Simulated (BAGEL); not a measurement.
**C3H2F4 (2,3,3,3-tetrafluoropropene) at HF/6-31G(d) (density fitting with cc-pvqz-jkfit, spherical functions)**

Aim: the vertical singlet–triplet gap of C3H2F4 (2,3,3,3-tetrafluoropropene) at HF/6-31G* (density fitting with cc-pvqz-jkfit, spherical functions), from 2 runs. 

The calculation is run with BAGEL 1.2.2.

## (1) The molecule

C3H2F4 has 9 atoms, charge 0, and is taken as a singlet. SMILES: `C=C(F)C(F)(F)F`. The coordinates come from a PBE0-D4/def2-TZVP relaxation.

Bond lengths: C1–C2 1.315 Å, C2–F3 1.331 Å, C2–C4 1.505 Å, C4–F5 1.335 Å, C4–F6 1.332 Å, C4–F7 1.335 Å, C1–H8 1.082 Å, C1–H9 1.079 Å. Some angles: C1–C2–F3 123.0°, C1–C2–C4 125.9°, F3–C2–C4 111.1°, C2–C4–F5 110.9°, C2–C4–F6 111.2°, C2–C4–F7 110.9°, F5–C4–F6 108.1°, F5–C4–F7 107.4°, F6–C4–F7 108.1°, C2–C1–H8 120.5°.

## (2) A single-point energy at HF/6-31G(d) (density fitting with cc-pvqz-jkfit, spherical functions)

input.json reads:

```json
{ "bagel" : [

{
  "title" : "molecule",
  "basis" : "6-31gs.json",
  "df_basis" : "cc-pvqz-jkfit",
  "angstrom" : "true",
  "geometry" : [
    { "atom" : "C", "xyz" : [       0.141300,      -0.942200,       1.073600 ] },
    { "atom" : "C", "xyz" : [      -0.034700,      -0.525700,      -0.161700 ] },
    { "atom" : "F", "xyz" : [      -0.225800,      -1.353100,      -1.186000 ] },
    { "atom" : "C", "xyz" : [      -0.050500,       0.909300,      -0.615200 ] },
    { "atom" : "F", "xyz" : [      -1.218900,       1.216800,      -1.184200 ] },
    { "atom" : "F", "xyz" : [       0.143300,       1.739700,       0.407600 ] },
    { "atom" : "F", "xyz" : [       0.905600,       1.134000,      -1.519800 ] },
    { "atom" : "H", "xyz" : [       0.136100,      -1.999400,       1.302000 ] },
    { "atom" : "H", "xyz" : [       0.292200,      -0.225700,       1.866800 ] }
  ]
},

{ "title" : "hf" },

{ "title" : "print", "file" : "orbitals.molden", "orbitals" : "true" }

]}
```

The basis set 6-31G* is read from a file made from the Basis Set Exchange's data (not shown).

Started as:

```console
BAGEL_NUM_THREADS=1 BAGEL input.json > input.out
```

Standard output:

```text
* using 1 threads per process

  ===============================================================
  ===============================================================

  *** Geometry ***

  { "atom" : "C", "xyz" : [      0.267018,     -1.780500,      2.028810 ] },
  { "atom" : "C", "xyz" : [     -0.065573,     -0.993429,     -0.305569 ] },
  { "atom" : "F", "xyz" : [     -0.426700,     -2.556988,     -2.241215 ] },
  { "atom" : "C", "xyz" : [     -0.095431,      1.718328,     -1.162560 ] },
  { "atom" : "F", "xyz" : [     -2.303387,      2.299419,     -2.237814 ] },
  { "atom" : "F", "xyz" : [      0.270798,      3.287557,      0.770252 ] },
  { "atom" : "F", "xyz" : [      1.711336,      2.142949,     -2.872006 ] },
  { "atom" : "H", "xyz" : [      0.257192,     -3.778318,      2.460423 ] },
  { "atom" : "H", "xyz" : [      0.552178,     -0.426511,      3.527741 ] },

  Number of auxiliary basis functions:      844

  Since a DF basis is specified, we compute 2- and 3-index integrals:
    o Being stored without compression. Storage requirement is 0.070 GB

  Number of basis functions:      102
  Number of electrons      :       56

    * METHOD: MOLECULE                             1.36

  *** RHF ***

  === Nuclear Repulsion ===
   334.1960363096

      * DIIS with orbital gradients will be used.

  === RHF iteration (6-31gs.json) ===
      0       -512.15842322          0.02226865           0.33
      1       -512.36901936          0.01518981           0.27
      2       -512.49339834          0.00141334           0.28
      3       -512.49564813          0.00038735           0.27
      4       -512.49577944          0.00009882           0.28
      5       -512.49579694          0.00004355           0.33
      6       -512.49579936          0.00001412           0.28
      7       -512.49579973          0.00000422           0.27
      8       -512.49579976          0.00000157           0.27
      9       -512.49579977          0.00000079           0.27
     10       -512.49579977          0.00000017           0.27
     11       -512.49579977          0.00000007           0.27
     12       -512.49579977          0.00000002           0.32
     13       -512.49579977          0.00000001           0.28
    * SCF iteration converged.

    * Permanent dipole moment:
           (   -0.113202,     0.403217,    -0.824128) a.u.

    * METHOD: HF                                   4.49

    * METHOD: PRINT                                0.06

  ===============================================================
```

Wall time 6.6 s (1 thread of AMD EPYC 7R43 (Zen 3), shared host); peak memory 0.23 GiB.

## (3) The triplet at the same level

input.json reads:

```json
{ "bagel": [

{
  "title": "molecule",
  "basis": "6-31gs.json",
  "df_basis": "cc-pvqz-jkfit",
  "angstrom": "true",
  "geometry": [
    { "atom": "C", "xyz": [    0.141300,   -0.942200,    1.073600 ] },
    { "atom": "C", "xyz": [   -0.034700,   -0.525700,   -0.161700 ] },
    { "atom": "F", "xyz": [   -0.225800,   -1.353100,   -1.186000 ] },
    { "atom": "C", "xyz": [   -0.050500,    0.909300,   -0.615200 ] },
    { "atom": "F", "xyz": [   -1.218900,    1.216800,   -1.184200 ] },
    { "atom": "F", "xyz": [    0.143300,    1.739700,    0.407600 ] },
    { "atom": "F", "xyz": [    0.905600,    1.134000,   -1.519800 ] },
    { "atom": "H", "xyz": [    0.136100,   -1.999400,    1.302000 ] },
    { "atom": "H", "xyz": [    0.292200,   -0.225700,    1.866800 ] }
  ]
},
{ "title": "uhf", "nopen": 2 },
{ "title": "print", "file": "orbitals.molden", "orbitals": "true" }

]}
```

The basis set 6-31G* is read from a file made from the Basis Set Exchange's data (not shown).

Started as:

```console
BAGEL_NUM_THREADS=1 BAGEL input.json > input.out
```

Standard output:

```text
* using 1 threads per process

  ===============================================================
  ===============================================================

  *** Geometry ***

  { "atom" : "C", "xyz" : [      0.267018,     -1.780500,      2.028810 ] },
  { "atom" : "C", "xyz" : [     -0.065573,     -0.993429,     -0.305569 ] },
  { "atom" : "F", "xyz" : [     -0.426700,     -2.556988,     -2.241215 ] },
  { "atom" : "C", "xyz" : [     -0.095431,      1.718328,     -1.162560 ] },
  { "atom" : "F", "xyz" : [     -2.303387,      2.299419,     -2.237814 ] },
  { "atom" : "F", "xyz" : [      0.270798,      3.287557,      0.770252 ] },
  { "atom" : "F", "xyz" : [      1.711336,      2.142949,     -2.872006 ] },
  { "atom" : "H", "xyz" : [      0.257192,     -3.778318,      2.460423 ] },
  { "atom" : "H", "xyz" : [      0.552178,     -0.426511,      3.527741 ] },

  Number of auxiliary basis functions:      844

  Since a DF basis is specified, we compute 2- and 3-index integrals:
    o Being stored without compression. Storage requirement is 0.070 GB

  Number of basis functions:      102
  Number of electrons      :       56

    * METHOD: MOLECULE                             1.16

  *** Open-shell HF ***

  === Nuclear Repulsion ===
   334.1960363096

      * DIIS with orbital gradients will be used.

  === UHF iteration (6-31gs.json) ===
      0       -512.03130682          0.04194577           0.55
      1       -512.24491341          0.02782213           0.50
      2       -512.31666575          0.01720995           0.49
      3       -512.36145323          0.00101624           0.52
      4       -512.36232748          0.00038815           0.50
      5       -512.36244654          0.00014530           0.51
      6       -512.36251029          0.00004475           0.53
      7       -512.36251894          0.00001761           0.55
      8       -512.36252101          0.00000719           0.52
      9       -512.36252160          0.00000255           0.46
     10       -512.36252167          0.00000111           0.47
     11       -512.36252169          0.00000043           0.47
     12       -512.36252169          0.00000020           0.50
     13       -512.36252169          0.00000010           0.52
     14       -512.36252169          0.00000004           0.49
     15       -512.36252169          0.00000002           0.50
     16       -512.36252169          0.00000001           0.51
     17       -512.36252169          0.00000000           0.52
    * SCF iteration converged.

    * S^2 (UHF) is 2.0203

    * Permanent dipole moment:
           (   -0.112653,     0.478530,    -0.839074) a.u.

    * METHOD: UHF                                  9.61

    * METHOD: PRINT                                0.06

  ===============================================================
```

Wall time 12 s (1 thread of AMD EPYC 7R43 (Zen 3), shared host); peak memory 0.23 GiB.

## (4) What came out

At HF/6-31G* (density fitting with cc-pvqz-jkfit, spherical functions):

| quantity | value |
| --- | --- |
| singlet: total energy | -512.49580 Eh |
| singlet: dipole moment | 2.35 D |
| singlet: HOMO energy | -11.24 eV |
| singlet: LUMO energy | 3.89 eV |
| singlet: HOMO–LUMO gap | 15.13 eV |
| triplet: total energy | -512.36252 Eh |
| triplet: dipole moment | 2.47 D |
| triplet: ⟨S²⟩ | 2.020 |
| vertical energy of the triplet above the singlet | 3.627 eV |

At this shape the triplet lies 3.63 eV (84 kcal/mol) above the singlet.
